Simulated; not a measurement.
**C₂H₇NOSn: an energy map over angle C1–N2–Sn3 and dihedral C1–N2–Sn3–C4**

How does the energy of C₂H₇NOSn, SMILES C[NH][SnH2][CH]=O change over two coordinates at once? A grid of runs gives the map.

Program: an electronic-structure code. Level of theory: RKS PBE-D4/def2-SVP. These are calculated values, not measurements.

## 1. Starting geometry

SMILES `C[NH][SnH2][CH]=O`, 12 atoms, charge 0, spin multiplicity 1.

Atoms are counted from 1 here; the program's logs count them from 0.

Bond lengths: C1–N2 1.460 Å, C1–H6 1.113 Å, C1–H7 1.111 Å, C1–H8 1.118 Å, N2–Sn3 2.074 Å, N2–H9 1.028 Å, Sn3–C4 2.265 Å, Sn3–H10 1.737 Å, Sn3–H11 1.732 Å, C4–O5 1.211 Å, C4–H12 1.139 Å. Angles: N2–C1–H6 110.1°, N2–C1–H7 109.7°, N2–C1–H8 116.1°, H6–C1–H7 106.4°, H6–C1–H8 107.3°, H7–C1–H8 106.7°, C1–N2–Sn3 118.1°, C1–N2–H9 111.0°, Sn3–N2–H9 111.1°, N2–Sn3–C4 110.0°, N2–Sn3–H10 106.3°, N2–Sn3–H11 104.3°, C4–Sn3–H10 114.0°, C4–Sn3–H11 108.7°, H10–Sn3–H11 112.9°, Sn3–C4–O5 119.8°, Sn3–C4–H12 119.4°, O5–C4–H12 120.7°.

As a file:

```mol
C2H7NOSn
  3D, bonds by distance, orders not assigned

 12 11  0  0  0  0  0  0  0  0999 V2000
   -1.7281    0.5728   -0.3126 C   0  0
   -1.0881   -0.7378   -0.2498 N   0  0
    0.7250   -0.8941    0.7445 Sn  0  0
    2.2414    0.5102   -0.1810 C   0  0
    1.9587    1.6757   -0.3491 O   0  0
   -2.7500    0.4792   -0.7438 H   0  0
   -1.8567    0.9767    0.7143 H   0  0
   -1.1898    1.3557   -0.9013 H   0  0
   -1.0367   -1.1669   -1.1823 H   0  0
    1.1784   -2.5691    0.6736 H   0  0
    0.3788   -0.3560    2.3539 H   0  0
    3.2440    0.0983   -0.5324 H   0  0
  1  2  8  0
  1  6  8  0
  1  7  8  0
  1  8  8  0
  2  3  8  0
  2  9  8  0
  3  4  8  0
  3 10  8  0
  3 11  8  0
  4  5  8  0
  4 12  8  0
M  END
```

This geometry comes from a loose relaxation at PBE in a small basis, which is not shown.

## 2. Geometry optimisation

input.yaml

```yaml
crystal:
  periodic: [false, false, false]
  atoms:
    - { symbol: C, position_ang: [-1.728058, 0.572753, -0.312649] }
    - { symbol: "N", position_ang: [-1.088117, -0.737756, -0.249806] }
    - { symbol: Sn, position_ang: [0.724987, -0.894066, 0.744507] }
    - { symbol: C, position_ang: [2.24139, 0.510217, -0.180978] }
    - { symbol: O, position_ang: [1.958692, 1.675655, -0.34913] }
    - { symbol: H, position_ang: [-2.749984, 0.47923, -0.743768] }
    - { symbol: H, position_ang: [-1.856708, 0.976665, 0.714274] }
    - { symbol: H, position_ang: [-1.189768, 1.355747, -0.901268] }
    - { symbol: H, position_ang: [-1.036713, -1.166933, -1.182281] }
    - { symbol: H, position_ang: [1.178435, -2.569065, 0.673583] }
    - { symbol: H, position_ang: [0.378787, -0.355956, 2.353892] }
    - { symbol: H, position_ang: [3.243956, 0.098309, -0.532376] }
basis:
  gaussian: { orbitals: def2-SVP }
hamiltonian:
  xc: pbe
  dispersion: d4
output:
  forces: true
relax:
  f_tol: 0.003
  max_steps: 120
```

The run is started by

```
$ dft run input.yaml --threads 1 --pin off --max-ram 2560MiB --backend cpu --events-out ev --progress --plain --runs-dir out
```

Standard output:

```text
Warning: RAYON_NUM_THREADS=1 ignored (pool sized by the plan → 1); use --threads N
The last accepted step is kept in <dir> (removed where the run ends without a failure and the disk answers)
Engine: dft, x86_64-unknown-linux-gnu
Functional definition: PBE
  parameter kappa = 0.804
  parameter beta = 0.06672455060314922
  exchange = pbe_x(kappa = kappa, mu = beta*pi^2/3)
  correlation = pbe_c(beta = beta)
1328 factors; their error is unknown
mean field evaluation 1: about -11530.8495 eV, gradient 7.4e1 eV
mean field evaluation 2: about -11430.5706 eV, gradient 1.9e2 eV
mean field evaluation 4: about -11541.9823 eV, gradient 2.8e1 eV
mean field evaluation 8: about -11543.5717 eV, gradient 4.1e-1 eV
mean field evaluation 16: about -11543.5273 eV, gradient 2.1e-4 eV
mean field -11543.52726787 eV, -424.2168026104 hartree, gradient 2.7e-5 eV, S^2 0.000000; 0 other end points of the search recorded, 0 dependent functions left out
[... from here on, the SCF cycles and remarks between the steps are left out, and one step in 2 is shown ...]
relax step   1: F+E_penalty+E_count = -11543.77078639 eV  Δ(F+E_penalty+E_count) = +0.000e0 eV  max|allowed force component| = 1.132e-2 eV/Å  Δτ_max = 0.0000 Å  (30 SCF iters, accepted)
relax step   2: F+E_penalty+E_count = -11543.77087460 eV  Δ(F+E_penalty+E_count) = -8.820e-5 eV  max|allowed force component| = 1.677e-2 eV/Å  Δτ_max = 0.0107 Å  (32 SCF iters, accepted)
relax step   4: F+E_penalty+E_count = -11543.77095636 eV  Δ(F+E_penalty+E_count) = -5.949e-5 eV  max|allowed force component| = 1.627e-2 eV/Å  Δτ_max = 0.0020 Å  (24 SCF iters, accepted)
relax step   6: F+E_penalty+E_count = -11543.77109532 eV  Δ(F+E_penalty+E_count) = -7.702e-5 eV  max|allowed force component| = 1.446e-2 eV/Å  Δτ_max = 0.0183 Å  (32 SCF iters, accepted)
relax step   8: F+E_penalty+E_count = -11543.77115601 eV  Δ(F+E_penalty+E_count) = -2.345e-5 eV  max|allowed force component| = 1.283e-2 eV/Å  Δτ_max = 0.0080 Å  (31 SCF iters, accepted)
relax step  10: F+E_penalty+E_count = -11543.77119762 eV  Δ(F+E_penalty+E_count) = -2.078e-5 eV  max|allowed force component| = 6.451e-3 eV/Å  Δτ_max = 0.0057 Å  (31 SCF iters, accepted)
relax step  12: F+E_penalty+E_count = -11543.77125268 eV  Δ(F+E_penalty+E_count) = -4.790e-5 eV  max|allowed force component| = 4.856e-3 eV/Å  Δτ_max = 0.0136 Å  (31 SCF iters, accepted)
relax step  14: F+E_penalty+E_count = -11543.77129193 eV  Δ(F+E_penalty+E_count) = -1.829e-5 eV  max|allowed force component| = 1.240e-2 eV/Å  Δτ_max = 0.0053 Å  (32 SCF iters, accepted)
relax step  16: F+E_penalty+E_count = -11543.77133061 eV  Δ(F+E_penalty+E_count) = -1.395e-5 eV  max|allowed force component| = 3.186e-2 eV/Å  Δτ_max = 0.0101 Å  (30 SCF iters, accepted)
relax step  18: F+E_penalty+E_count = -11543.77136187 eV  Δ(F+E_penalty+E_count) = -1.262e-5 eV  max|allowed force component| = 4.552e-2 eV/Å  Δτ_max = 0.0287 Å  (30 SCF iters, accepted)
relax step  20: F+E_penalty+E_count = -11543.77141469 eV  Δ(F+E_penalty+E_count) = -3.362e-5 eV  max|allowed force component| = 1.450e-2 eV/Å  Δτ_max = 0.0056 Å  (25 SCF iters, accepted)
relax step  22: F+E_penalty+E_count = -11543.77144618 eV  Δ(F+E_penalty+E_count) = -1.598e-5 eV  max|allowed force component| = 2.954e-2 eV/Å  Δτ_max = 0.0205 Å  (30 SCF iters, accepted)
relax step  24: F+E_penalty+E_count = -11543.77147520 eV  Δ(F+E_penalty+E_count) = -2.152e-5 eV  max|allowed force component| = 1.436e-2 eV/Å  Δτ_max = 0.0204 Å  (31 SCF iters, accepted)
relax step  26: F+E_penalty+E_count = -11543.77148302 eV  Δ(F+E_penalty+E_count) = -7.823e-6 eV  max|allowed force component| = 8.923e-3 eV/Å  Δτ_max = 0.0027 Å  (23 SCF iters, accepted)
relax step  28: F+E_penalty+E_count = -11543.77150700 eV  Δ(F+E_penalty+E_count) = -7.359e-6 eV  max|allowed force component| = 1.152e-2 eV/Å  Δτ_max = 0.0048 Å  (32 SCF iters, accepted)
relax step  30: F+E_penalty+E_count = -11543.77152095 eV  Δ(F+E_penalty+E_count) = -1.395e-5 eV  max|allowed force component| = 6.913e-3 eV/Å  Δτ_max = 0.0108 Å  (32 SCF iters, accepted)
relax step  32: F+E_penalty+E_count = -11543.77155483 eV  Δ(F+E_penalty+E_count) = -2.455e-5 eV  max|allowed force component| = 1.754e-2 eV/Å  Δτ_max = 0.0049 Å  (32 SCF iters, accepted)
relax step  34: F+E_penalty+E_count = -11543.77157704 eV  Δ(F+E_penalty+E_count) = -2.221e-5 eV  max|allowed force component| = 1.305e-2 eV/Å  Δτ_max = 0.0075 Å  (32 SCF iters, accepted)
relax step  36: F+E_penalty+E_count = -11543.77154887 eV  Δ(F+E_penalty+E_count) = +6.188e-5 eV  max|allowed force component| = 1.146e-1 eV/Å  Δτ_max = 0.0499 Å  (31 SCF iters, rejected (line search))
relax step  38: F+E_penalty+E_count = -11543.77164533 eV  Δ(F+E_penalty+E_count) = -3.458e-5 eV  max|allowed force component| = 6.084e-3 eV/Å  Δτ_max = 0.0122 Å  (31 SCF iters, accepted)
relax step  40: F+E_penalty+E_count = -11543.77167431 eV  Δ(F+E_penalty+E_count) = -2.898e-5 eV  max|allowed force component| = 1.475e-2 eV/Å  Δτ_max = 0.0247 Å  (31 SCF iters, accepted)
relax step  42: F+E_penalty+E_count = -11543.77167711 eV  Δ(F+E_penalty+E_count) = -2.796e-6 eV  max|allowed force component| = 1.375e-2 eV/Å  Δτ_max = 0.0007 Å  (22 SCF iters, accepted)
relax step  44: F+E_penalty+E_count = -11543.77171654 eV  Δ(F+E_penalty+E_count) = -1.384e-5 eV  max|allowed force component| = 3.933e-2 eV/Å  Δτ_max = 0.0006 Å  (23 SCF iters, accepted)
relax step  46: F+E_penalty+E_count = -11543.77174338 eV  Δ(F+E_penalty+E_count) = -2.441e-5 eV  max|allowed force component| = 2.561e-2 eV/Å  Δτ_max = 0.0060 Å  (25 SCF iters, accepted)
relax step  48: F+E_penalty+E_count = -11543.77179739 eV  Δ(F+E_penalty+E_count) = -1.304e-5 eV  max|allowed force component| = 8.289e-2 eV/Å  Δτ_max = 0.0520 Å  (31 SCF iters, accepted)
relax step  50: F+E_penalty+E_count = -11543.77180710 eV  Δ(F+E_penalty+E_count) = -4.099e-6 eV  max|allowed force component| = 8.433e-2 eV/Å  Δτ_max = 0.0005 Å  (20 SCF iters, accepted)
relax step  52: F+E_penalty+E_count = -11543.77180614 eV  Δ(F+E_penalty+E_count) = +1.099e-4 eV  max|allowed force component| = 1.013e-1 eV/Å  Δτ_max = 0.0245 Å  (31 SCF iters, rejected (line search))
relax step  54: F+E_penalty+E_count = -11543.77200541 eV  Δ(F+E_penalty+E_count) = -3.575e-5 eV  max|allowed force component| = 3.463e-2 eV/Å  Δτ_max = 0.0138 Å  (32 SCF iters, accepted)
relax step  56: F+E_penalty+E_count = -11543.77209112 eV  Δ(F+E_penalty+E_count) = -4.210e-5 eV  max|allowed force component| = 7.036e-2 eV/Å  Δτ_max = 0.0139 Å  (31 SCF iters, accepted)
relax step  58: F+E_penalty+E_count = -11543.77224852 eV  Δ(F+E_penalty+E_count) = -4.478e-5 eV  max|allowed force component| = 6.228e-2 eV/Å  Δτ_max = 0.0350 Å  (30 SCF iters, accepted)
relax step  60: F+E_penalty+E_count = -11543.77232146 eV  Δ(F+E_penalty+E_count) = -7.295e-5 eV  max|allowed force component| = 2.875e-2 eV/Å  Δτ_max = 0.0095 Å  (32 SCF iters, accepted)
relax step  62: F+E_penalty+E_count = -11543.77119533 eV  Δ(F+E_penalty+E_count) = +1.126e-3 eV  max|allowed force component| = 1.037e-1 eV/Å  Δτ_max = 0.0241 Å  (31 SCF iters, rejected (line search))
relax step  64: F+E_penalty+E_count = -11543.77250005 eV  Δ(F+E_penalty+E_count) = -7.846e-5 eV  max|allowed force component| = 5.482e-2 eV/Å  Δτ_max = 0.0354 Å  (30 SCF iters, accepted)
relax step  66: F+E_penalty+E_count = -11543.77260116 eV  Δ(F+E_penalty+E_count) = -6.519e-5 eV  max|allowed force component| = 5.230e-2 eV/Å  Δτ_max = 0.0224 Å  (30 SCF iters, accepted)
relax step  68: F+E_penalty+E_count = -11543.76965843 eV  Δ(F+E_penalty+E_count) = +2.992e-3 eV  max|allowed force component| = 4.085e-1 eV/Å  Δτ_max = 0.1016 Å  (30 SCF iters, rejected (line search))
relax step  70: F+E_penalty+E_count = -11543.77273220 eV  Δ(F+E_penalty+E_count) = -8.139e-5 eV  max|allowed force component| = 5.307e-2 eV/Å  Δτ_max = 0.0084 Å  (31 SCF iters, accepted)
relax step  72: F+E_penalty+E_count = -11543.77054762 eV  Δ(F+E_penalty+E_count) = +2.309e-3 eV  max|allowed force component| = 3.089e-1 eV/Å  Δτ_max = 0.1137 Å  (31 SCF iters, rejected (line search))
relax step  74: F+E_penalty+E_count = -11543.77290490 eV  Δ(F+E_penalty+E_count) = -3.603e-5 eV  max|allowed force component| = 2.242e-2 eV/Å  Δτ_max = 0.0145 Å  (31 SCF iters, accepted)
relax step  76: F+E_penalty+E_count = -11543.77299061 eV  Δ(F+E_penalty+E_count) = -4.927e-5 eV  max|allowed force component| = 3.241e-2 eV/Å  Δτ_max = 0.0236 Å  (31 SCF iters, accepted)
relax step  78: F+E_penalty+E_count = -11543.77292897 eV  Δ(F+E_penalty+E_count) = +9.949e-5 eV  max|allowed force component| = 4.736e-2 eV/Å  Δτ_max = 0.0305 Å  (31 SCF iters, rejected (line search))
relax step  80: F+E_penalty+E_count = -11543.77312575 eV  Δ(F+E_penalty+E_count) = -2.207e-5 eV  max|allowed force component| = 1.732e-2 eV/Å  Δτ_max = 0.0136 Å  (31 SCF iters, accepted)
relax step  82: F+E_penalty+E_count = -11543.77318939 eV  Δ(F+E_penalty+E_count) = -2.940e-5 eV  max|allowed force component| = 1.825e-2 eV/Å  Δτ_max = 0.0150 Å  (31 SCF iters, accepted)
relax step  84: F+E_penalty+E_count = -11543.77312579 eV  Δ(F+E_penalty+E_count) = +7.614e-5 eV  max|allowed force component| = 3.534e-2 eV/Å  Δτ_max = 0.0154 Å  (31 SCF iters, rejected (line search))
relax step  86: F+E_penalty+E_count = -11543.77322360 eV  Δ(F+E_penalty+E_count) = -8.202e-6 eV  max|allowed force component| = 1.746e-2 eV/Å  Δτ_max = 0.0122 Å  (32 SCF iters, accepted)
relax step  88: F+E_penalty+E_count = -11543.77323949 eV  Δ(F+E_penalty+E_count) = -8.500e-6 eV  max|allowed force component| = 5.612e-3 eV/Å  Δτ_max = 0.0066 Å  (32 SCF iters, accepted)
relax step  90: F+E_penalty+E_count = -11543.77324262 eV  Δ(F+E_penalty+E_count) = -1.139e-6 eV  max|allowed force component| = 7.344e-3 eV/Å  Δτ_max = 0.0035 Å  (23 SCF iters, accepted)
relax step  92: F+E_penalty+E_count = -11543.77324369 eV  Δ(F+E_penalty+E_count) = -4.096e-7 eV  max|allowed force component| = 4.020e-3 eV/Å  Δτ_max = 0.0015 Å  (24 SCF iters, accepted)
relax step  93: F+E_penalty+E_count = -11543.77324392 eV  Δ(F+E_penalty+E_count) = -2.239e-7 eV  max|allowed force component| = 1.617e-3 eV/Å  Δτ_max = 0.0010 Å  (23 SCF iters, accepted)
[... 1 line left out ...]
mean field -11543.52725651 eV, -424.2168021928 hartree, gradient 8.0e-6 eV, S^2 0.000000; 1 other end points of the search recorded, 0 dependent functions left out
[... 2 lines left out ...]
Total energy: -11543.77328513 eV, -424.2258435779 hartree
Atom 0 at    -1.696982     0.624163    -0.284604 Å, force     0.000102    -0.000521     0.000020 eV/Å
Atom 1 at    -1.128819    -0.719465    -0.199868 Å, force    -0.000152     0.000034    -0.000438 eV/Å
Atom 2 at     0.714745    -0.940312     0.708449 Å, force    -0.000059    -0.000378     0.000643 eV/Å
Atom 3 at     2.191139     0.524503    -0.195908 Å, force    -0.001204     0.001584    -0.001617 eV/Å
Atom 4 at     1.834671     1.294946    -1.058576 Å, force     0.000344    -0.001388     0.001350 eV/Å
Atom 5 at    -2.746270     0.575115    -0.652859 Å, force    -0.000058     0.000261    -0.000027 eV/Å
Atom 6 at    -1.746135     1.076907     0.729294 Å, force    -0.000088     0.000142     0.000111 eV/Å
Atom 7 at    -1.144783     1.342745    -0.936540 Å, force    -0.000157     0.000103    -0.000075 eV/Å
Atom 8 at    -1.132828    -1.176159    -1.120374 Å, force     0.000075     0.000152     0.000300 eV/Å
Atom 9 at     1.188513    -2.593328     0.477432 Å, force    -0.000064     0.000007     0.000068 eV/Å
Atom 10 at     0.474841    -0.593080     2.392420 Å, force     0.000232     0.000028    -0.000753 eV/Å
Atom 11 at     3.268808     0.528763     0.175133 Å, force     0.001029    -0.000024     0.000419 eV/Å
Dipole moment:     0.167769    -0.127331     0.066934 e Å
```

It took 4.1 min on 1 thread of Intel Xeon 6975P-C (Granite Rapids), shared host; peak memory 0.17 GiB.

Step by step: (not every step is listed) (the energy doesn't fall at every step)

```tsv
step	energy from step 1 (eV)	largest force component (eV/Å)
1	0.0000	0.0113
2	-0.0001	0.0168
3	-0.0001	0.0177
4	-0.0002	0.0163
5	-0.0002	0.0137
6	-0.0003	0.0145
7	-0.0003	0.0159
8	-0.0004	0.0128
9	-0.0004	0.0067
16	-0.0005	0.0319
23	-0.0007	0.0227
30	-0.0007	0.0069
37	-0.0007	0.0340
44	-0.0009	0.0393
51	-0.0011	0.0350
58	-0.0015	0.0623
65	-0.0018	0.0531
72	0.0002	0.3089
79	-0.0023	0.0110
86	-0.0024	0.0175
88	-0.0025	0.0056
89	-0.0025	0.0078
90	-0.0025	0.0073
91	-0.0025	0.0057
92	-0.0025	0.0040
93	-0.0025	0.0016
```

Close pairs (by a distance rule), those that changed most:

```tsv
bond	before (Å)	after (Å)	change (Å)
N2–Sn3	2.074	2.067	-0.007
Sn3–H11	1.732	1.736	+0.004
Sn3–C4	2.265	2.268	+0.003
Sn3–H10	1.737	1.735	-0.002
C1–N2	1.460	1.461	+0.002
C1–H8	1.118	1.116	-0.001
C4–O5	1.211	1.210	-0.001
C1–H7	1.111	1.111	+0.001
```

## 3. The grid

First coordinate, angle C1–N2–Sn3: 15 values from 83.1 to 153.1 °. Second coordinate, dihedral C1–N2–Sn3–C4: 15 values from −180 to 156 °, periodic.

Nothing else is relaxed (all other coordinates rigid). Energies count from the relaxed molecule at the same level. Points are written as (first, second).

Below, 3 of the grid's runs; all are launched alike.

## 4. Grid point (143.1°, −36°)

input.yaml

```yaml
crystal:
  periodic: [false, false, false]
  atoms:
    - { symbol: C, position_ang: [-2.140401, 0.269665, -0.565451] }
    - { symbol: "N", position_ang: [-1.128819, -0.719465, -0.199868] }
    - { symbol: Sn, position_ang: [0.714745, -0.940312, 0.708449] }
    - { symbol: C, position_ang: [2.02154, 0.849702, 0.227387] }
    - { symbol: O, position_ang: [1.589371, 1.755824, -0.448646] }
    - { symbol: H, position_ang: [-3.05833, -0.238739, -0.936872] }
    - { symbol: H, position_ang: [-2.448128, 0.844116, 0.334933] }
    - { symbol: H, position_ang: [-1.832085, 1.014207, -1.338046] }
    - { symbol: H, position_ang: [-1.132828, -1.176159, -1.120374] }
    - { symbol: H, position_ang: [1.38275, -2.430621, 0.122758] }
    - { symbol: H, position_ang: [0.41164, -1.0247, 2.415754] }
    - { symbol: H, position_ang: [3.085824, 0.886769, 0.633573] }
basis:
  gaussian: { orbitals: def2-SVP }
hamiltonian:
  xc: pbe
  dispersion: d4
output:
  forces: true
```

The run is started by

```
$ dft run input.yaml --threads 1 --pin off --max-ram 2560MiB --backend cpu --events-out ev --progress --plain --runs-dir out
```

Standard output, cut to the lines that bear on the results:

```text
Warning: RAYON_NUM_THREADS=1 ignored (pool sized by the plan → 1); use --threads N
[...]
Functional definition: PBE
[...]
1328 factors; their error is unknown
[...]
mean field -11543.12454458 eV, -424.2020028025 hartree, gradient 1.1e-5 eV, S^2 0.000000; 0 other end points of the search recorded, 0 dependent functions left out
[...]
reference -11543.12458569 eV, -424.2020043133 hartree; 28, 28 occupied and 89, 89 virtual orbitals, 1328 factors
Total energy: -11543.35866394 eV, -424.2106065304 hartree
Atom 0 at    -2.140401     0.269665    -0.565451 Å, force     0.158965     0.930116     1.323405 eV/Å
Atom 1 at    -1.128819    -0.719465    -0.199868 Å, force    -0.688531    -0.631781    -1.488545 eV/Å
Atom 2 at     0.714745    -0.940312     0.708449 Å, force    -0.367090     0.595268    -0.014939 eV/Å
Atom 3 at     2.021540     0.849702     0.227387 Å, force     0.026064     0.087170    -0.062575 eV/Å
Atom 4 at     1.589371     1.755824    -0.448646 Å, force     0.014242    -0.081665     0.052722 eV/Å
Atom 5 at    -3.058330    -0.238739    -0.936872 Å, force     0.050308    -0.073082     0.017678 eV/Å
Atom 6 at    -2.448128     0.844116     0.334933 Å, force    -0.103309     0.152299    -0.085240 eV/Å
Atom 7 at    -1.832085     1.014207    -1.338046 Å, force     0.061768     0.017967     0.008122 eV/Å
Atom 8 at    -1.132828    -1.176159    -1.120374 Å, force     0.937895    -0.963546     0.260817 eV/Å
Atom 9 at     1.382750    -2.430621     0.122758 Å, force    -0.122448    -0.005519    -0.041690 eV/Å
Atom 10 at     0.411640    -1.024700     2.415754 Å, force     0.023802    -0.022311     0.020373 eV/Å
Atom 11 at     3.085824     0.886769     0.633573 Å, force     0.008336    -0.004917     0.009872 eV/Å
Dipole moment:     0.173496    -0.222360     0.021208 e Å
```

Run time: 3.2 s. Hardware: 1 thread of Intel Xeon 6975P-C (Granite Rapids), shared host; peak memory 0.15 GiB.

On the map this point reads 9.6 kcal/mol.

## 5. The run at (118.1°, −60°)

input.yaml

```yaml
crystal:
  periodic: [false, false, false]
  atoms:
    - { symbol: C, position_ang: [-1.697657, 0.623853, -0.284996] }
    - { symbol: "N", position_ang: [-1.128819, -0.719465, -0.199868] }
    - { symbol: Sn, position_ang: [0.714745, -0.940312, 0.708449] }
    - { symbol: C, position_ang: [2.266417, 0.279818, -0.408189] }
    - { symbol: O, position_ang: [1.944094, 0.946801, -1.365314] }
    - { symbol: H, position_ang: [-2.746891, 0.574178, -0.65332] }
    - { symbol: H, position_ang: [-1.747118, 1.076835, 0.72878] }
    - { symbol: H, position_ang: [-1.145771, 1.342546, -0.937076] }
    - { symbol: H, position_ang: [-1.132828, -1.176159, -1.120374] }
    - { symbol: H, position_ang: [1.07155, -2.638239, 0.703906] }
    - { symbol: H, position_ang: [0.534656, -0.348391, 2.33051] }
    - { symbol: H, position_ang: [3.349618, 0.260427, -0.054124] }
basis:
  gaussian: { orbitals: def2-SVP }
hamiltonian:
  xc: pbe
  dispersion: d4
output:
  forces: true
```

The run is started by

```
$ dft run input.yaml --threads 1 --pin off --max-ram 2560MiB --backend cpu --events-out ev --progress --plain --runs-dir out
```

Standard output, cut to the lines that bear on the results:

```text
Warning: RAYON_NUM_THREADS=1 ignored (pool sized by the plan → 1); use --threads N
[...]
Functional definition: PBE
[...]
1328 factors; their error is unknown
[...]
mean field -11543.52480744 eV, -424.2167121911 hartree, gradient 2.2e-5 eV, S^2 0.000000; 0 other end points of the search recorded, 0 dependent functions left out
[...]
reference -11543.52484890 eV, -424.2167137150 hartree; 28, 28 occupied and 89, 89 virtual orbitals, 1328 factors
Total energy: -11543.76941670 eV, -424.2257014156 hartree
Atom 0 at    -1.697657     0.623853    -0.284996 Å, force     0.018844    -0.021448     0.016839 eV/Å
Atom 1 at    -1.128819    -0.719465    -0.199868 Å, force    -0.018014     0.018052     0.032889 eV/Å
Atom 2 at     0.714745    -0.940312     0.708449 Å, force     0.004323     0.000092    -0.011093 eV/Å
Atom 3 at     2.266417     0.279818    -0.408189 Å, force     0.018393     0.012091    -0.007745 eV/Å
Atom 4 at     1.944094     0.946801    -1.365314 Å, force    -0.009868    -0.006900     0.014331 eV/Å
Atom 5 at    -2.746891     0.574178    -0.653320 Å, force     0.006517     0.003659    -0.008620 eV/Å
Atom 6 at    -1.747118     1.076835     0.728780 Å, force     0.002886    -0.003000    -0.001993 eV/Å
Atom 7 at    -1.145771     1.342546    -0.937076 Å, force    -0.005471     0.011560    -0.025363 eV/Å
Atom 8 at    -1.132828    -1.176159    -1.120374 Å, force    -0.009936    -0.006659     0.001417 eV/Å
Atom 9 at     1.071550    -2.638239     0.703906 Å, force     0.008299     0.001163    -0.005606 eV/Å
Atom 10 at     0.534656    -0.348391     2.330510 Å, force    -0.018222    -0.007354    -0.005785 eV/Å
Atom 11 at     3.349618     0.260427    -0.054124 Å, force     0.002249    -0.001256     0.000727 eV/Å
Dipole moment:     0.154358    -0.103669     0.094662 e Å
```

Wall time 2.2 s (1 thread of Intel Xeon 6975P-C (Granite Rapids), shared host); peak memory 0.16 GiB.

That is 0.09 kcal/mol from the zero.

(Continued in part 2 of 2.)
